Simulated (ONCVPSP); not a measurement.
**Pseudopotential generation for phosphorus: ONCV, PBE**

Aim: build the potential from the settings below, then test how well it stands in for the atom: other configurations, scattering, ghost states and the plane-wave cutoff that it needs.

Method: ONCVPSP 4.0.1, PBE, scalar-relativistic.

**1. Starting point**

Typed settings, in words:

```
element                 : phosphorus (P, Z = 15)
type                    : optimised norm-conserving Vanderbilt (ONCV)
frozen core             : [He]
valence charge          : 13
reference configuration : 2s2 2p6 3s2 3p1.5 (charge +1.5)
partial waves           : 2s+3s: rc 0.80 bohr, ncon 4, nbas 8, qcut 15.2 1/bohr, 2 projectors; 2p+3p: rc 0.80 bohr, ncon 3, nbas 6, qcut 13.8 1/bohr, 2 projectors; d scattering state at 0.03 Ha: rc 0.80 bohr, ncon 4, nbas 8, qcut 12.1 1/bohr, 3 projectors, debl 2.4 Ha
local potential         : polynomial inside 0.60 bohr (lpopt 2, dvloc0 4 Ha)
core correction         : Teter function, fcfact 4.25, rcfact 1.35
```

An earlier all-electron run gives the scale for the radii.

All-electron outer shells of the reference configuration (PBE, scalar-relativistic, ld1.x):

| shell | level (eV) | outermost node (bohr) | outermost maximum (bohr) |
| --- | --- | --- | --- |
| 1s | -2101.40 | – | 0.07 |
| 2s | -190.82 | 0.14 | 0.42 |
| 2p | -141.36 | – | 0.36 |
| 3s | -28.48 | 0.65 | 1.54 |
| 3p | -19.10 | 0.64 | 1.72 |

**2. The generation run**

P.dat

```
# ATOM AND REFERENCE CONFIGURATION
# atsym  z   nc   nv     iexc    psfile
  P 15.00    1    4        4      upf
#
#   n    l    f
    1    0    2.00
    2    0    2.00
    2    1    6.00
    3    0    2.00
    3    1    1.50
#
# PSEUDOPOTENTIAL AND OPTIMIZATION
# lmax
    2
#
#   l,   rc,      ep,       ncon, nbas, qcut
    0    0.80    0.00    4    8   15.20
    1    0.80    0.00    3    6   13.80
    2    0.80    0.03    4    8   12.10
#
# LOCAL POTENTIAL
# lloc, lpopt,  rc(5),   dvloc0
    4    2    0.60    4.00
#
# VANDERBILT-KLEINMAN-BYLANDER PROJECTORs
# l, nproj, debl
    0    2    3.70
    1    2    1.20
    2    3    2.40
#
# MODEL CORE CHARGE
# icmod, fcfact, rcfact
    3    4.25    1.35
#
# LOG DERIVATIVE ANALYSIS
# epsh1, epsh2, depsh
   -9.00    5.00    0.04
#
# OUTPUT GRID
# rlmax, drl
    6.00    0.01
#
# TEST CONFIGURATIONS
# ncnf
    4
# nvcnf
#   n    l    f
    4
    2    0    2.00
    2    1    6.00
    3    0    2.00
    3    1    3.00
#
    4
    2    0    2.00
    2    1    6.00
    3    0    2.00
    3    1    2.00
#
    4
    2    0    2.00
    2    1    6.00
    3    0    2.00
    3    1    1.00
#
    4
    2    0    2.00
    2    1    6.00
    3    0    2.00
    3    1    0.00
#
```

Command:

```
$ oncvpsp.x < P.dat > P.out
```

Output in P.out (without the consistency checks and plot data):

```text
ONCVPSP  (Optimized Norm-Conservinng Vanderbilt PSeudopotential)
scalar-relativistic version 4.0.1

#   n    l    f        energy (Ha)
    1    0    2.00    -7.7225226E+01
    2    0    2.00    -7.0123436E+00
    2    1    6.00    -5.1947256E+00
    3    0    2.00    -1.0465654E+00
    3    1    1.50    -7.0189427E-01

Reference configufation results
  iterations    25
  all-electron total energy (Ha)   -3.41239009D+02

Begin loop to  construct optimized pseudo wave functions
and semi-local pseudopoentials for all angular momenta

Calculating optimized projector #   1

 for l=   0

    Fraction of norm inside rc  0.893625
    Optimizing pswf for qcut=  15.20 a_B^-1,  ecut= 115.50 Ha
    Residual kinetic energy error=  1.81D-06 Ha

    Energy error per electron        Cutoff
         Ha          eV             Ha
         0.01000     0.27211       30.17
         0.00100     0.02721       73.28
         0.00010     0.00272       92.21
         0.00001     0.00027      105.33

Calculating optimized projector #   2

 for l=   0

    Fraction of norm inside rc  0.048229
    Optimizing pswf for qcut=  15.20 a_B^-1,  ecut= 115.50 Ha
    Residual kinetic energy error=  2.46D-06 Ha

    Energy error per electron        Cutoff
         Ha          eV             Ha
         0.01000     0.27211       22.29
         0.00100     0.02721       61.43
         0.00010     0.00272       85.96
         0.00001     0.00027      104.46

Calculating optimized projector #   1

 for l=   1

    Fraction of norm inside rc  0.897246
    Optimizing pswf for qcut=  13.79 a_B^-1,  ecut=  95.12 Ha
    Residual kinetic energy error=  6.47D-04 Ha

    Energy error per electron        Cutoff
         Ha          eV             Ha
         0.01000     0.27211       78.64
         0.00100     0.02721       92.35
         0.00010     0.00272      201.75

Calculating optimized projector #   2

 for l=   1

    Fraction of norm inside rc  0.038214
    Optimizing pswf for qcut=  13.79 a_B^-1,  ecut=  95.12 Ha
    Residual kinetic energy error=  2.98D-04 Ha

    Energy error per electron        Cutoff
         Ha          eV             Ha
         0.01000     0.27211       68.72
         0.00100     0.02721       86.39
         0.00010     0.00272      128.33
         0.00001     0.00027      226.91

   Wellstate for l =  2  n =  3
     eigenvalue =   0.0300
     asymptotic potential =   0.5300
     half-point radius =  1.9454

   Wellstate for l =  2  n =  4
     eigenvalue =   2.4300
     asymptotic potential =   2.9300
     half-point radius =  1.9584

   Wellstate for l =  2  n =  5
     eigenvalue =   4.8300
     asymptotic potential =   5.3300
     half-point radius =  2.1535

Calculating optimized projector #   1

 for l=   2

    Fraction of norm inside rc  0.032802
    Optimizing pswf for qcut=  12.08 a_B^-1,  ecut=  72.91 Ha
    Residual kinetic energy error=  7.95D-05 Ha

    Energy error per electron        Cutoff
         Ha          eV             Ha
         0.01000     0.27211       27.44
         0.00100     0.02721       49.77
         0.00010     0.00272       70.74
         0.00001     0.00027      265.49

Calculating optimized projector #   2

 for l=   2

    Fraction of norm inside rc  0.059596
    Optimizing pswf for qcut=  12.08 a_B^-1,  ecut=  72.91 Ha
    Residual kinetic energy error=  2.55D-04 Ha

    Energy error per electron        Cutoff
         Ha          eV             Ha
         0.01000     0.27211       39.60
         0.00100     0.02721       61.73
         0.00010     0.00272       81.41
         0.00001     0.00027      206.46

Calculating optimized projector #   3

 for l=   2

    Fraction of norm inside rc  0.051867
    Optimizing pswf for qcut=  12.08 a_B^-1,  ecut=  72.91 Ha
    Residual kinetic energy error=  4.85D-04 Ha

    Energy error per electron        Cutoff
         Ha          eV             Ha
         0.01000     0.27211       44.83
         0.00100     0.02721       67.06
         0.00010     0.00272       85.64
         0.00001     0.00027      208.02

Construct Vanderbilt / Kleinmman-Bylander projectors

B matrix Hermiticity error, ll=   0
   1   2    8.8374E-04

  Orthonormal projector coefficients  5.3145E+00 -2.2052E+00

B matrix Hermiticity error, ll=   1
   1   2    5.2393E-04

  Orthonormal projector coefficients -2.0568E+01 -5.8589E+00

B matrix Hermiticity error, ll=   2
   1   2    4.2529E-05
   1   3   -9.2550E-05
   2   3    7.2939E-05

  Orthonormal projector coefficients -3.3161E+02 -1.1154E+01 -2.7277E+00

Model core correction analysis
  based on d2Exc/dn_idn_j

d2excae - all-electron derivatives

   -9.156774D-02   -8.217592D-02   -6.235833D-03   -3.805048D-03
   -8.217741D-02   -9.023121D-02   -6.499306D-03   -5.198714D-03
   -6.235183D-03   -6.498870D-03   -4.552203D-02   -4.017916D-02
   -3.804937D-03   -5.198740D-03   -4.017856D-02   -3.892505D-02

d2excps - pseudofunction derivatives with no core correction

   -9.249981D-02   -8.515821D-02   -6.982783D-03   -4.604228D-03
   -8.515944D-02   -8.887158D-02   -6.432840D-03   -4.998715D-03
   -6.982793D-03   -6.432395D-03   -4.561703D-02   -4.022525D-02
   -4.604297D-03   -4.998779D-03   -4.022464D-02   -3.891490D-02

rms 2nd derivative error    1.198975E-03

rmatch, rhocmatch    0.1804  129.6573

Teter function model core charge with specified parameters

d2excps - pseudofunction derivatives with core correction

   -8.426501D-02   -8.471332D-02   -6.053796D-03   -4.540656D-03
   -8.471276D-02   -8.937072D-02   -6.364710D-03   -5.020444D-03
   -6.053076D-03   -6.364278D-03   -4.551276D-02   -4.021717D-02
   -4.540559D-03   -5.020527D-03   -4.021656D-02   -3.891547D-02

rms 2nd derivative error    2.064403E-03

Pseudoatom total energy -122.243611

Diagnostic tests using Vanderbilt-Kleinman-Bylander pseudopotentials
  1 or more projectors used as specified by nproj input data

   l    rcore       rmatch      e in        delta e   norm test  slope test

   0   0.8047708   0.8292054  -7.0123436   0.0000006   1.0002401   1.0002452
   0   0.8047708   0.8292054  -1.0465654   0.0000328   1.0000970   1.0000851

   1   0.8047708   0.8292054  -5.1947256  -0.0002459   1.0001517   1.0001453
   1   0.8047708   0.8292054  -0.7018943   0.0000336   1.0001196   1.0001110

   2   0.8047708   0.8292054   0.0300000   0.0000942   1.0001636   1.0001636
   2   0.8047708   0.8292054   2.4300000   0.0001345   1.0002362   1.0002362
   2   0.8047708   0.8292054   4.8300000   0.0000979   1.0003512   1.0003512

 Testing for bound ghosts
   n   l    E NL Schr. Eq   E Basis Diag.   E Cutoff

   1   0       -7.012343       -7.012273    406.28
   2   0       -1.046533       -0.618266    406.28

   2   1       -5.194972       -5.194443    239.65
   3   1       -0.701861       -0.129775    239.65

   3   2       -0.282103        0.472926    679.87

 Testing for highly-localized positive-energy ghosts
       l    <radius>/rc     E Basis Diag.   E Cutoff

       2        0.397964        6.152959    679.87  WARNING - GHOST(+)

Test configuration 0

   n   l     f        eae           eps        diff
   1   0  2.0000  -77.22522648
   2   0  2.0000   -7.01234357   -7.01234295    6.17D-07
   2   1  6.0000   -5.19472563   -5.19497157   -2.46D-04
   3   0  2.0000   -1.04656539   -1.04653259    3.28D-05
   3   1  1.5000   -0.70189427   -0.70186069    3.36D-05

    Total energies and differences
      AE_ref= -3.41239009D+02  AE_tst= -3.41239009D+02  dif=  0.00D+00
      PS_ref= -1.22243611D+02  PS_tst= -1.22243611D+02  dif=  3.69D-13
      PSP excitation error= -3.69D-13

Test configuration 1

   n   l     f        eae           eps        diff
   1   0  2.0000  -76.59189075
   2   0  2.0000   -6.39406272   -6.39439390   -3.31D-04
   2   1  6.0000   -4.57504848   -4.57712734   -2.08D-03
   3   0  2.0000   -0.51336413   -0.51330901    5.51D-05
   3   1  3.0000   -0.20237180   -0.20238362   -1.18D-05

    Total energies and differences
      AE_ref= -3.41239009D+02  AE_tst= -3.41902143D+02  dif= -6.63D-01
      PS_ref= -1.22243611D+02  PS_tst= -1.22906786D+02  dif= -6.63D-01
      PSP excitation error=  4.20D-05

Test configuration 2

   n   l     f        eae           eps        diff
   1   0  2.0000  -76.99054902
   2   0  2.0000   -6.78485345   -6.78497661   -1.23D-04
   2   1  6.0000   -4.96658816   -4.96766198   -1.07D-03
   3   0  2.0000   -0.85579034   -0.85575526    3.51D-05
   3   1  2.0000   -0.52239719   -0.52239800   -8.15D-07

    Total energies and differences
      AE_ref= -3.41239009D+02  AE_tst= -3.41544589D+02  dif= -3.06D-01
      PS_ref= -1.22243611D+02  PS_tst= -1.22549200D+02  dif= -3.06D-01
      PSP excitation error=  9.92D-06

Test configuration 3

   n   l     f        eae           eps        diff
   1   0  2.0000  -77.48150135
   2   0  2.0000   -7.25895834   -7.25881645    1.42D-04
   2   1  6.0000   -5.44219278   -5.44136409    8.29D-04
   3   0  2.0000   -1.24787342   -1.24783203    4.14D-05
   3   1  1.0000   -0.89209700   -0.89199785    9.91D-05

    Total energies and differences
      AE_ref= -3.41239009D+02  AE_tst= -3.40840950D+02  dif=  3.98D-01
      PS_ref= -1.22243611D+02  PS_tst= -1.21845562D+02  dif=  3.98D-01
      PSP excitation error=  1.06D-05

Test configuration 4

   n   l     f        eae           eps        diff
   1   0  2.0000  -78.05541584
   2   0  2.0000   -7.80532563   -7.80481878    5.07D-04
   2   1  6.0000   -5.99094681   -5.98713281    3.81D-03
   3   0  2.0000   -1.67625132   -1.67613935    1.12D-04

    Total energies and differences
      AE_ref= -3.41239009D+02  AE_tst= -3.39748055D+02  dif=  1.49D+00
      PS_ref= -1.22243611D+02  PS_tst= -1.20752827D+02  dif=  1.49D+00
      PSP excitation error=  1.70D-04
```

Run time: 4.8 s. Hardware: 1 thread of AMD EPYC 9R45, shared host.

All-electron and pseudo partial waves u(r) = r·R(r), from the program's wave files:

```csv
r (bohr),2p AE,2p PS
0.040,0.1290,0.0389
0.080,0.3871,0.1512
0.120,0.6624,0.3236
0.160,0.9055,0.5368
0.200,1.0981,0.7678
0.240,1.2372,0.9934
0.280,1.3258,1.1918
0.320,1.3717,1.3477
0.360,1.3827,1.4514
0.400,1.3658,1.4991
0.440,1.3286,1.4957
0.480,1.2762,1.4476
0.520,1.2137,1.3677
0.560,1.1447,1.2672
0.600,1.0721,1.1582
0.640,0.9983,1.0504
0.680,0.9248,0.9504
0.720,0.8532,0.8620
0.760,0.7841,0.7855
0.800,0.7183,0.7182
0.840,0.6561,0.6560
0.880,0.5978,0.5977
0.920,0.5434,0.5433
0.960,0.4930,0.4929
1.000,0.4464,0.4463
1.040,0.4036,0.4036
```

Densities times 4π (e/bohr³); a dash where the program caps the true core:

```csv
r (bohr),pseudo valence,true core,model core
0.040,59.39,–,505.9
0.120,95.51,696.3,251
0.200,135.9,74.74,55.29
0.280,148.8,7.867,3.713
0.360,128.3,0.8436,0.002285
0.440,90.59,0.09319,0.005031
0.520,54.93,0.01054,0.0004594
0.600,30.3,0.001214,8.759e-06
0.680,16.31,0.000142,3.936e-05
0.760,9.18,1.683e-05,0
0.840,5.537,2.053e-06,0
0.920,3.57,2.816e-07,0
1.000,2.514,0,0
```

**3. The configuration tests of the same run**

Energies count from the reference configuration 2s2 2p6 3s2 3p1.5; the error is all-electron less pseudo.

| valence configuration | charge | ΔE all-electron (eV) | error AE − PS (meV) |
| --- | --- | --- | --- |
| 2s2 2p6 3s2 3p3 | 0 | -18.045 | +1.1 |
| 2s2 2p6 3s2 3p2 | +1 | -8.315 | +0.3 |
| 2s2 2p6 3s2 3p1 | +2 | 10.832 | +0.3 |
| 2s2 2p6 3s2 3p0 | +3 | 40.571 | +4.6 |

**4. Scattering by logarithmic derivatives**

Taken from the files of the generation run. The phase is arctan(r·R′/R) of the radial function R, unwrapped, with energies in Ha. A pole is an energy at which the radial function vanishes at the test radius. The pseudo phase is shifted by a multiple of π to meet the all-electron one at the reference energy. Levels narrower than the energy grid can be missing from the poles. The last column is the largest difference on the grid between −0.5 and +0.5 Ha.

| channel | radius (bohr) | reference (Ha) | poles AE | poles PS | window around the reference with phases within 0.05 rad (Ha) | largest difference near zero (rad) |
| --- | --- | --- | --- | --- | --- | --- |
| s | 0.81 | -1.05 | -4.91 | -4.91 | the whole range | 0.000 |
| p | 0.81 | -0.70 | -3.60 | -3.60 | the whole range | 0.000 |
| d | 0.81 | 0.03 | none | none | the whole range | 0.000 |

Phases (rad) along the scan:

```csv
E (Ha),s AE,s PS,p AE,p PS
-8.96,-0.279,-0.279,0.805,0.805
-8.24,-0.774,-0.774,0.615,0.616
-7.52,-1.104,-1.104,0.285,0.285
-6.80,-1.305,-1.305,-0.249,-0.249
-6.08,-1.434,-1.434,-0.808,-0.808
-5.36,-1.525,-1.525,-1.173,-1.173
-4.64,-1.595,-1.595,-1.386,-1.387
-3.92,-1.652,-1.652,-1.523,-1.523
-3.20,-1.702,-1.702,-1.621,-1.621
-2.48,-1.749,-1.749,-1.700,-1.700
-1.76,-1.794,-1.794,-1.770,-1.770
-1.04,-1.841,-1.841,-1.837,-1.837
-0.32,-1.891,-1.891,-1.907,-1.907
0.40,-1.948,-1.948,-1.985,-1.985
1.12,-2.014,-2.014,-2.076,-2.076
1.84,-2.093,-2.093,-2.191,-2.190
2.56,-2.194,-2.194,-2.340,-2.339
3.28,-2.324,-2.324,-2.541,-2.538
4.00,-2.497,-2.497,-2.806,-2.800
4.72,-2.724,-2.725,-3.127,-3.117
```

**5. Plane-wave cutoff and ghosts**

From the same output: the cutoffs (Ha) at which the residual kinetic energy of the hardest occupied pseudo-wave falls to 1 and 0.1 mHa per electron are 92 Ha and 202 Ha.

The program's own ghost test: no bound ghost flagged; GHOST(+) flagged for d at 167.4 eV.

Cutoff (Ha) at which the first wave of each channel reaches a given error (Ha per electron):

```csv
error,s,p,d
1.0e-02,30.2,78.6,27.4
3.2e-03,61.0,84.7,38.6
1.0e-03,73.3,92.4,49.8
3.2e-04,83.7,131.9,60.6
1.0e-04,92.2,201.8,70.7
```

**6. Results**

```
                                                quantity                          value
  cutoffs for 1 and 0.1 mHa per electron, occupied waves               92 Ha and 202 Ha
                                            bound ghosts                     none found
                                          GHOST(+) flags                    d at 167 eV
                            largest test error (AE − PS)  +4.6 meV, for 2s2 2p6 3s2 3p0
largest phase difference near zero energy, channels read                      0.000 rad
 rms error of d²Exc/dn², without and with the model core              1.20 and 2.06 mHa
```

**Reading.** By total energies transferability is very good: the largest error is 4.6 meV on 40.6 eV, for 2s2 2p6 3s2 3p0. It counts as very hard, with 92 Ha needed at the looser tolerance. No bound ghost shows below the valence levels. Near zero energy the phases of the channels with partial waves agree within 0.001 rad. The program also flags highly localised states, GHOST(+) (d). These are tests on the free atom; a crystal test is still owed.
